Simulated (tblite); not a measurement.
# C6H9AlS2: the cost of one run

Computed with tblite 0.8.0 and PySCF 2.14.0, with density-fitted response routines of our own, on a single molecule in the gas phase. Atoms count from 0, in the outputs and in this text.

### 1 The molecule as given

18 atoms, charge 0, multiplicity 1; geometry from: force field or distance geometry start.

Bonds of the start (Å): C0–C1 1.21, C1–C2 1.48, C2–C3 1.53, C3–C4 1.50, C4–C5 1.48, C5–S6 1.82, S6–Al7 2.30, Al7–S8 2.30, S8–C4 1.83, C0–H9 1.05, C2–H10 1.10, C2–H11 1.11, C3–H12 1.10, C3–H13 1.10, C4–H14 1.12, C5–H15 1.11, C5–H16 1.11, Al7–H17 1.60.

### 2 Optimising the geometry with GFN2-xTB

The job: settings as JSON, then the geometry in Å.

```
{"job": {"kind": "relax", "xc": "GFN2-xTB", "basis": "xTB"}, "charge": 0, "multiplicity": 1}
C      3.516900     1.250800    -1.437200
C      2.622200     0.625900    -0.917300
C      1.568100    -0.171900    -0.244200
C      0.297800     0.669200    -0.123900
C     -0.735100    -0.176200     0.557300
C     -1.138700    -1.429500    -0.127300
S     -1.722800    -1.024600    -1.807800
Al    -3.217300     0.582000    -1.111300
S     -2.246100     0.765000     0.965100
H      4.283000     1.794900    -1.902800
H      1.431500    -1.099600    -0.813900
H      1.952200    -0.390400     0.772000
H      0.034600     0.964400    -1.146000
H      0.593800     1.566200     0.439300
H     -0.327700    -0.456000     1.559200
H     -1.889800    -2.021200     0.445400
H     -0.247400    -2.083600    -0.222100
H     -4.783700     0.640800    -1.425600
```

Started as:

```bash
OMP_NUM_THREADS=1 python probes_run.py task.json out
```

This one command runs all jobs of the session in turn.

Q: Estimate the wall time of this first job on 1 thread of Arm Neoverse N1, shared host.

About 1.7 s.
